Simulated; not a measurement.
# Y3Pd4: the cost of one run

Method: DFT PBE, scalar-relativistic, plane waves, PAW.

**1. Starting point**

Symmetry: Pm-3m, No. 221, cubic system. Conventional cell: a = 5.390 Å, b = 5.390 Å, c = 5.390 Å, α = 90.00°, β = 90.00°, γ = 90.00°. Y (site symmetry 4/mmm) is surrounded by 4 Pd at 2.69 Å. Pd (site symmetry 4/mmm) is surrounded by 4 Y at 2.69 Å and 2 Pd at 2.69 Å. Pd (site symmetry m-3m) is surrounded by 6 Pd at 2.69 Å.

Coordinates:

```xyz
7
Lattice="5.3895 0.0000 0.0000 0.0000 5.3895 0.0000 0.0000 0.0000 5.3895" Properties=species:S:1:pos:R:3 pbc="T T T"
Y     2.6948    0.0000    0.0000
Y     0.0000    2.6948    0.0000
Y     0.0000    0.0000    2.6948
Pd    0.0000    2.6948    2.6948
Pd    2.6948    0.0000    2.6948
Pd    2.6948    2.6948    0.0000
Pd    2.6948    2.6948    2.6948
```

Recipe of the guess: random cell by space group and Wyckoff sites (Pm-3m, No. 221). Its size is a rough estimate.

**2. The guess as it stands, on a coarse mesh**

Input file input.yaml:

```yaml
crystal:
  lattice:
    - [5.38951085, 0.0, 0.0]
    - [0.0, 5.38951085, 0.0]
    - [0.0, 0.0, 5.38951085]
  atoms:
    - { symbol: "Y", position: [0.5, 0.0, 0.0] }
    - { symbol: "Y", position: [0.0, 0.5, 0.0] }
    - { symbol: "Y", position: [0.0, 0.0, 0.5] }
    - { symbol: Pd, position: [0.0, 0.5, 0.5] }
    - { symbol: Pd, position: [0.5, 0.0, 0.5] }
    - { symbol: Pd, position: [0.5, 0.5, 0.0] }
    - { symbol: Pd, position: [0.5, 0.5, 0.5] }
basis:
  ecutwfc: 420
kpoints:
  mp_grid: { grid: [4, 4, 4] }
hamiltonian:
  xc: pbe
scf:
  occupations: { method: gaussian, width: 0.1 }
  lower_state_search: "off"
output:
  forces: true
  stress: true
  eigenvalues: true
```

Launch:

```
> dft run input.yaml --threads 1 --pin off --max-ram 2560MiB --backend cpu --events-out ev --progress --plain --runs-dir out
```

**Question.** How long does this run take on 1 thread of Arm Neoverse N1, shared host, and how much memory does it need?

About 11 s, with a peak of 0.42 GiB.
